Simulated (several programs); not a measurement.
**What each method gives for BeSiAs2 (ordering on wurtzite)**

BeSiAs2 as one 4-atom ordering (P3m1) on the wurtzite lattice, relaxed with r2SCAN in the unnamed code, was computed with several methods. Space group P3m1 (No. 156), trigonal; a = 3.754 Å, c = 6.228 Å in the conventional setting, 19.00 Å³ an atom. Around Be lie 4 As at 2.22–2.37 Å; around Si lie 4 As at 2.30–2.41 Å; around As lie 1 Be at 2.37 Å and 3 Si at 2.41 Å; around As lie 3 Be at 2.22 Å and 1 Si at 2.30 Å. Values at 0 K without nuclear motion; spin polarisation is off, and the phase may be a hypothetical one.

```xyz
4
Lattice="3.7541 0.0000 0.0000 -1.8770 3.2511 0.0000 0.0000 0.0000 6.2283" Properties=species:S:1:pos:R:3 pbc="T T T"
Be    0.0000    2.1674   -0.1562
Si    1.8770    1.0837    3.2718
As    0.0000    2.1674    2.2116
As    1.8770    1.0837    5.5724
```

Gaps and times are for a single point on this cell; volume and bulk modulus come from each method's own relaxation or energy curve at fixed shape, which is too stiff where a cell has free coordinates or axes. Times are rough, from shared hosts (Arm Neoverse V2), and each method has its own mesh and cell size. A double dagger marks a value from a curve with shape and coordinates held. PM6 (MOPAC), PM7 (MOPAC), GFN1-xTB (tblite), GFN2-xTB (tblite) treat a cluster of cells at its zone centre, which samples few k points: where these miss a band edge, the gap comes out too large for that reason alone. Gaps from k meshes are read at a limited set of points (mesh, symmetry points, PBE's band edges), so each method's own least gap may be somewhat smaller. xTB and the PM methods were fitted mostly to molecules, and can miss a solid's gap by electronvolts. Minimal bases can be far off for gaps. Times of the plane-wave ladder aren't listed, since it ran on unlike processors and cards. d marks a direct gap, i an indirect one (no mark: not told apart), a dash a value that wasn't computed or didn't pass its checks.

| method | kind | gap (eV) | own volume (Å³/atom) | bulk modulus (GPa) | atoms computed | processor time |
| --- | --- | --- | --- | --- | --- | --- |
| PBEsol | semilocal | – | 18.74 | – | 4 | – |
| light PBE (260 eV and a coarse mesh) | light plane-wave | 0.03 i | – | – | 4 | 1.9 s |
| GFN1-xTB (tblite) | tight binding | 1.54 | 18.50‡ | 94‡ | cluster | – |
| PBE/SZV (CP2K) | small basis | 0.51 d | – | – | 4 | – |
| GFN2-xTB (tblite) | tight binding | 1.25 | 19.53‡ | 62‡ | cluster | – |
| PBE | semilocal | 0.03 i | 19.34 | 75‡ | 4 | – |
| PBE/DZVP (CP2K) | small basis | 0.04 i | 19.84‡ | 69‡ | 4 | – |
| PBE/single zeta (GPAW) | small basis | 0 | – | – | 4 | – |
| PM7 (MOPAC) | semi-empirical | 3.96 | 17.68‡ | 178‡ | cluster | – |
| LDA | semilocal | overlap 0.04 | 18.29 | – | 4 | – |
| r2SCAN | semilocal | 0.27 i | 19.00 | 84‡ | 4 | – |
| PM6 (MOPAC) | semi-empirical | 2.04 | – | – | cluster | – |
| PBE+SOC | semilocal | overlap 0.08 | – | – | 4 | – |
| PBE0 | hybrid | 1.25 i | – | – | 4 | – |
| HSE06 | hybrid | 0.60 i | 18.91 | – | 4 | – |
| HSE06+SOC | hybrid | 0.48 i | – | – | 4 | – |

Against HSE06 (0.60 eV) and with closed or daggered gaps left aside, the nearest gap at the points sampled is that of PBE/SZV (CP2K) (-0.09 eV) and the farthest that of PM7 (MOPAC) (+3.36 eV). HSE06 is only a yardstick of convenience, and nearness to it can be luck.

Volumes against r2SCAN's: PBEsol -1.4 %, PBE +1.8 %, LDA -3.8 %, HSE06 -0.5 %.

Only the rows marked +SOC include spin-orbit coupling.
